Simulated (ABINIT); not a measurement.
# RaF2 (Fm-3m) in ABINIT: single point with PW91

Aim: the single point of RaF2 with PW91.

Program: ABINIT 10.8.3 (patched build). These are calculated values, not measurements. Logs are shortened: lines on timing, memory, paths and dates and some standing lists are left out, and cuts for length are marked. The log counts tension as positive stress, the text compression.

### Step 1. The structure

Symmetry: Fm-3m, No. 225, cubic system. The conventional cell has a = 6.368 Å, b = 6.368 Å, c = 6.368 Å, α = 90.00°, β = 90.00°, γ = 90.00°. Ra (site symmetry m-3m) is surrounded by 8 F at 2.76 Å. F (site symmetry -43m) is surrounded by 4 Ra at 2.76 Å.

### Step 2. Single point, PW91

run.abi reads:

```
pp_dirpath "./"
pseudos "Ra.upf, F.upf"

acell 3*1.0
rprim
     0.0000000000     6.0168879808     6.0168879808
     6.0168879808     0.0000000000     6.0168879808
     6.0168879808     6.0168879808     0.0000000000
ntypat 2
znucl 88 9
natom 3
typat 1 2 2
xred
     0.0000000000     0.0000000000     0.0000000000
     0.7500000000     0.7500000000     0.7500000000
     0.2500000000     0.2500000000     0.2500000000

ecut 35.0

kptopt 1
ngkpt 5 5 5
nshiftk 1
shiftk 0.0 0.0 0.0

ixc -109134

nband 21
occopt 3
tsmear 0.00183747

nstep 100
tolvrs 1.0e-10

iomode 3
prtwf 0
prteig 0
prtebands 0
enunit 2
prtvol 2
prtden 1
prtvha 1
prtvclmb 1
prtpot 1
prtelf 1
```

Potentials or basis: PseudoDojo NC SR PBE v0.4.1 standard with unnamed-code NC actinides.

Run with:

```console
> mpirun --bind-to none -np 4 abinit run.abi > log 2>&1
```

run.abo:

```text
[... set-up lines left out ...]
 ETOT  1  -190.91846512541    -1.909E+02 4.404E-01 1.150E+02
 ETOT  2  -191.34511285458    -4.266E-01 1.964E-02 5.926E+01
 ETOT  3  -191.34812757439    -3.015E-03 9.425E-03 7.660E+00
 ETOT  4  -191.34700403417     1.124E-03 4.126E-03 1.579E+01
 ETOT  5  -191.35006933145    -3.065E-03 2.611E-03 3.296E-01
 ETOT  6  -191.35012800691    -5.868E-05 1.511E-03 4.757E-02
 ETOT  7  -191.35013565541    -7.648E-06 8.456E-04 3.749E-04
 ETOT  8  -191.35013571723    -6.183E-08 7.046E-04 6.030E-06
 ETOT  9  -191.35013571907    -1.839E-09 2.942E-04 7.037E-07
 ETOT 10  -191.35013571917    -9.774E-11 3.112E-04 2.009E-08
 ETOT 11  -191.35013571918    -6.906E-12 1.083E-04 8.188E-10
 ETOT 12  -191.35013571918     1.677E-12 1.341E-04 3.180E-10
 ETOT 13  -191.35013571918    -1.194E-12 4.580E-05 3.093E-12

 At SCF step   13       vres2   =  3.09E-12 < tolvrs=  1.00E-10 =>converged.

 Compute ELF
--------------------------------------------------------------------------------

 Compute kinetic energy density

 Compute gradient of the electron density
 Electron Localization Function (ELF) [min:0;max:1]
)     Maximum=    8.5401E-01  at reduced coord.    0.7500    0.7708    0.8542
)     Minimum=    4.7144E-06  at reduced coord.    0.0208    0.0000    0.0000
   Integrated=    1.1296E+02

--------------------------------------------------------------------------------
 End of ELF section

 Cartesian components of stress tensor (hartree/bohr^3)
  sigma(1 1)= -7.40995753E-06  sigma(3 2)=  0.00000000E+00
  sigma(2 2)= -7.40995753E-06  sigma(3 1)=  0.00000000E+00
  sigma(3 3)= -7.40995753E-06  sigma(2 1)=  0.00000000E+00

--- !ResultsGS
iteration_state: {dtset: 1, }
comment   : Summary of ground state results
lattice_vectors:
- [  0.0000000,   6.0168880,   6.0168880, ]
- [  6.0168880,   0.0000000,   6.0168880, ]
- [  6.0168880,   6.0168880,   0.0000000, ]
lattice_lengths: [   8.50916,    8.50916,    8.50916, ]
lattice_angles: [ 60.000,  60.000,  60.000, ] # degrees, (23, 13, 12)
lattice_volume:   4.3565808E+02
convergence: {deltae: -1.194E-12, res2:  3.093E-12, residm:  4.580E-05, diffor: null, }
etotal    :  -1.91350136E+02
entropy   :   0.00000000E+00
fermie    :   1.81051234E-01
cartesian_stress_tensor: # hartree/bohr^3
- [ -7.40995753E-06,   0.00000000E+00,   0.00000000E+00, ]
- [  0.00000000E+00,  -7.40995753E-06,   0.00000000E+00, ]
- [  0.00000000E+00,   0.00000000E+00,  -7.40995753E-06, ]
pressure_GPa:   2.1801E-01
xred      :
- [  0.0000E+00,   0.0000E+00,   0.0000E+00, Ra]
- [  7.5000E-01,   7.5000E-01,   7.5000E-01,  F]
- [  2.5000E-01,   2.5000E-01,   2.5000E-01,  F]
cartesian_forces: # hartree/bohr
- [ -0.00000000E+00,  -0.00000000E+00,  -0.00000000E+00, ]
- [  1.43204672E-27,   1.43204672E-27,  -4.29614017E-27, ]
- [ -1.43204672E-27,  -1.43204672E-27,   4.29614017E-27, ]
force_length_stats: {min:   0.00000000E+00, max:   4.74956166E-27, mean:   3.16637444E-27, }
...

 Integrated electronic density in atomic spheres:
 ------------------------------------------------
 Atom  Sphere_radius  Integrated_density
    1        2.00000         14.46285884
    2        2.00000          7.03764488
    3        2.00000          7.03764488
================================================================================

 ----iterations are completed or convergence reached----

 Mean square residual over all n,k,spin=   43.025E-08; max=  45.804E-06
   0.0000  0.0000  0.0000    1  4.28210E-06 kpt; spin; max resid(k); each band:
  6.25E-18 6.24E-18 2.47E-18 2.45E-18 2.41E-18 9.63E-17 4.48E-16 1.63E-17
  8.73E-17 8.39E-17 8.18E-17 1.07E-15 6.72E-16 8.15E-16 3.63E-16 2.02E-16
  4.09E-16 4.70E-15 3.70E-13 5.08E-13 4.28E-06
   0.2000  0.0000  0.0000    1  4.58037E-05 kpt; spin; max resid(k); each band:
[... 56 lines left out ...]
    1     -0.00000000000000    -0.00000000000000    -0.00000000000000
    2      0.00000000000000     0.00000000000000    -0.00000000000000
    3     -0.00000000000000    -0.00000000000000     0.00000000000000
 frms,max,avg= 1.1513220E-25 2.2091641E-25   0.000E+00  0.000E+00  0.000E+00 e/A
 length scales=  1.000000000000  1.000000000000  1.000000000000 bohr
              =  0.529177210544  0.529177210544  0.529177210544 angstroms
 Fermi (or HOMO) energy (hartree) =   0.18105   Average Vxc (hartree)=  -0.33241
 Eigenvalues (hartree) for nkpt=  10  k points:
 kpt#   1, nband= 21, wtk=  0.00800, kpt=  0.0000  0.0000  0.0000 (reduced coord)
  -2.12825   -2.12825   -2.12819   -2.12819   -2.12819   -0.88458   -0.67366   -0.67165
  -0.20686   -0.20686   -0.20686   -0.02785   -0.02785   -0.02785    0.01904    0.01904
   0.01904    0.25110    0.38668    0.38668    0.46370
      occupation numbers for kpt#   1
   2.00000    2.00000    2.00000    2.00000    2.00000    2.00000    2.00000    2.00000
   2.00000    2.00000    2.00000    2.00000    2.00000    2.00000    2.00000    2.00000
   2.00000    0.00000    0.00000    0.00000    0.00000
 kpt#   2, nband= 21, wtk=  0.06400, kpt=  0.2000  0.0000  0.0000 (reduced coord)
  -2.12825   -2.12825   -2.12819   -2.12819   -2.12819   -0.88326   -0.67539   -0.67264
  -0.21151   -0.20984   -0.20984   -0.02253   -0.02253   -0.01347    0.00980    0.01877
   0.01877    0.28479    0.38222    0.38222    0.44276
      occupation numbers for kpt#   2
   2.00000    2.00000    2.00000    2.00000    2.00000    2.00000    2.00000    2.00000
   2.00000    2.00000    2.00000    2.00000    2.00000    2.00000    2.00000    2.00000
   2.00000    0.00000    0.00000    0.00000    0.00000
 kpt#   3, nband= 21, wtk=  0.06400, kpt=  0.4000  0.0000  0.0000 (reduced coord)
[... 48 lines left out ...]
  -2.12825   -2.12825   -2.12819   -2.12818   -2.12818   -0.87942   -0.67974   -0.67607
  -0.22533   -0.22430   -0.20733   -0.02584    0.00491    0.01256    0.01470    0.01498
   0.01914    0.30121    0.38039    0.41967    0.44988
      occupation numbers for kpt#   9
   2.00000    2.00000    2.00000    2.00000    2.00000    2.00000    2.00000    2.00000
   2.00000    2.00000    2.00000    2.00000    2.00000    2.00000    2.00000    2.00000
   2.00000    0.00000    0.00000    0.00000    0.00000
 kpt#  10, nband= 21, wtk=  0.19200, kpt= -0.4000  0.4000  0.2000 (reduced coord)
  -2.12825   -2.12825   -2.12819   -2.12818   -2.12818   -0.87971   -0.67858   -0.67668
  -0.22561   -0.21820   -0.21183   -0.02021    0.00236    0.00635    0.00959    0.01689
   0.02165    0.30908    0.39931    0.39956    0.41130
      occupation numbers for kpt#  10
   2.00000    2.00000    2.00000    2.00000    2.00000    2.00000    2.00000    2.00000
   2.00000    2.00000    2.00000    2.00000    2.00000    2.00000    2.00000    2.00000
   2.00000    0.00000    0.00000    0.00000    0.00000
 Fermi (or HOMO) energy (eV) =   4.92666   Average Vxc (eV)=  -9.04540
 Eigenvalues (   eV  ) for nkpt=  10  k points:
 kpt#   1, nband= 21, wtk=  0.00800, kpt=  0.0000  0.0000  0.0000 (reduced coord)
 -57.91258  -57.91258  -57.91089  -57.91089  -57.91089  -24.07066  -18.33113  -18.27653
  -5.62882   -5.62882   -5.62882   -0.75793   -0.75793   -0.75793    0.51821    0.51821
   0.51821    6.83289   10.52198   10.52198   12.61793
 kpt#   2, nband= 21, wtk=  0.06400, kpt=  0.2000  0.0000  0.0000 (reduced coord)
 -57.91257  -57.91257  -57.91089  -57.91087  -57.91087  -24.03477  -18.37837  -18.30346
  -5.75544   -5.70995   -5.70995   -0.61307   -0.61307   -0.36641    0.26666    0.51065
   0.51065    7.74959   10.40076   10.40076   12.04815
 kpt#   3, nband= 21, wtk=  0.06400, kpt=  0.4000  0.0000  0.0000 (reduced coord)
 -57.91257  -57.91257  -57.91087  -57.91084  -57.91084  -23.97515  -18.45284  -18.35121
  -5.92775   -5.83200   -5.83200   -0.42345   -0.42345   -0.06354    0.29609    0.54292
   0.54292    9.25154   10.32390   10.32390   10.62184
 kpt#   4, nband= 21, wtk=  0.04800, kpt=  0.2000  0.2000  0.0000 (reduced coord)
 -57.91258  -57.91256  -57.91091  -57.91086  -57.91086  -24.02275  -18.39714  -18.30902
  -5.83176   -5.83176   -5.60150   -0.45764   -0.45764   -0.40277   -0.02545    0.59423
   0.59423    8.02442    9.88956   10.91031   11.67424
 kpt#   5, nband= 21, wtk=  0.19200, kpt=  0.4000  0.2000  0.0000 (reduced coord)
[... 8 lines left out ...]
 -57.91257  -57.91256  -57.91087  -57.91086  -57.91085  -23.99066  -18.42289  -18.34935
  -5.86607   -5.85640   -5.77517   -0.43441   -0.26827   -0.06640   -0.06332    0.43342
   0.66701    8.71202   10.20022   10.24460   11.56661
 kpt#   8, nband= 21, wtk=  0.04800, kpt=  0.4000  0.4000  0.0000 (reduced coord)
 -57.91259  -57.91253  -57.91093  -57.91080  -57.91080  -23.94291  -18.50614  -18.36084
  -6.12208   -6.12208   -5.54131   -0.73955    0.09778    0.09778    0.24691    0.60383
   0.60383    8.17257   10.31417   11.95173   11.99173
 kpt#   9, nband= 21, wtk=  0.09600, kpt= -0.4000  0.4000  0.0000 (reduced coord)
 -57.91258  -57.91254  -57.91091  -57.91080  -57.91080  -23.93024  -18.49662  -18.39673
  -6.13167   -6.10341   -5.64163   -0.70325    0.13368    0.34190    0.40003    0.40758
   0.52077    8.19634   10.35105   11.41973   12.24177
 kpt#  10, nband= 21, wtk=  0.19200, kpt= -0.4000  0.4000  0.2000 (reduced coord)
 -57.91258  -57.91255  -57.91088  -57.91084  -57.91080  -23.93800  -18.46505  -18.41347
  -6.13909   -5.93749   -5.76419   -0.54995    0.06415    0.17275    0.26094    0.45961
   0.58909    8.41037   10.86587   10.87245   11.19193
 Total charge density [el/Bohr^3]
)     Maximum=    1.4504E+00  at reduced coord.    0.7500    0.7708    0.7917
)Next maximum=    1.4504E+00  at reduced coord.    0.6875    0.7708    0.7917
)     Minimum=    3.0540E-04  at reduced coord.    0.5000    0.5000    0.5000
)Next minimum=    3.0904E-04  at reduced coord.    0.5000    0.5000    0.4792
   Integrated=    3.4000E+01

--- !EnergyTerms
iteration_state     : {dtset: 1, }
comment             : Components of total free energy in Hartree
kinetic             :  8.34422127300472E+01
hartree             :  5.04042026305300E+01
xc                  : -3.04593421079676E+01
Ewald energy        : -1.17965436945941E+02
psp_core            :  5.46306675314694E+00
local_psp           : -1.58930019758314E+02
non_local_psp       : -2.33048190206777E+01
internal            : -1.91350135719177E+02
'-kT*entropy'       :  2.66251600476118E-15
total_energy        : -1.91350135719177E+02
total_energy_eV     : -5.20690245127540E+03
band_energy         : -2.70019882531043E+01
...

 Cartesian components of stress tensor (hartree/bohr^3)
  sigma(1 1)= -7.40995753E-06  sigma(3 2)=  0.00000000E+00
  sigma(2 2)= -7.40995753E-06  sigma(3 1)=  0.00000000E+00
  sigma(3 3)= -7.40995753E-06  sigma(2 1)=  0.00000000E+00

-Cartesian components of stress tensor (GPa)         [Pressure=  2.1801E-01 GPa]
- sigma(1 1)= -2.18008477E-01  sigma(3 2)=  0.00000000E+00
- sigma(2 2)= -2.18008477E-01  sigma(3 1)=  0.00000000E+00
- sigma(3 3)= -2.18008477E-01  sigma(2 1)=  0.00000000E+00

== END DATASET(S) ==============================================================
================================================================================

 -outvars: echo values of variables after computation  --------
            acell      1.0000000000E+00  1.0000000000E+00  1.0000000000E+00 Bohr
           etotal     -1.9135013572E+02
            fcart     -0.0000000000E+00 -0.0000000000E+00 -0.0000000000E+00
                       1.4320467228E-27  1.4320467228E-27 -4.2961401683E-27
                      -1.4320467228E-27 -1.4320467228E-27  4.2961401683E-27
            rprim      0.0000000000E+00  6.0168879808E+00  6.0168879808E+00
                       6.0168879808E+00  0.0000000000E+00  6.0168879808E+00
                       6.0168879808E+00  6.0168879808E+00  0.0000000000E+00
           strten     -7.4099575283E-06 -7.4099575283E-06 -7.4099575283E-06
                       0.0000000000E+00  0.0000000000E+00  0.0000000000E+00
           xangst      0.0000000000E+00  0.0000000000E+00  0.0000000000E+00
                       4.7759999968E+00  4.7759999968E+00  4.7759999968E+00
                       1.5919999989E+00  1.5919999989E+00  1.5919999989E+00
             xred      0.0000000000E+00  0.0000000000E+00  0.0000000000E+00
                       7.5000000000E-01  7.5000000000E-01  7.5000000000E-01
                       2.5000000000E-01  2.5000000000E-01  2.5000000000E-01
 Calculation completed.
```

It took 11 s on 4 MPI ranks of Intel Xeon 6975P-C (Granite Rapids), shared host; peak memory 0.36 GiB.

Results:

```
Free energy                                           : -5206.9025 eV
Band gap on the k mesh                                : 6.17 eV, indirect (least direct gap 6.31 eV)
Valence electrons inside the program's atomic spheres : Ra 14.46; F 7.04
```

Levels at points of the mesh, in eV from the valence-band top:
| k point | band 15 | band 16 | band 17 | band 18 | band 19 | band 20 |
| --- | --- | --- | --- | --- | --- | --- |
| (0.00, 0.00, 0.00) | -0.15 | -0.15 | -0.15 | 6.17 | 9.85 | 9.85 |

Caveat: the cutoff is too short for stress, so the log's stress isn't used; this build's PW91 may differ from other programs'; the potentials were made for another functional, which shifts forces and pressure; spin-orbit coupling is left out, which moves the levels of the heavy elements; an odd mesh through Γ misses points on the zone boundary, where band edges often lie.
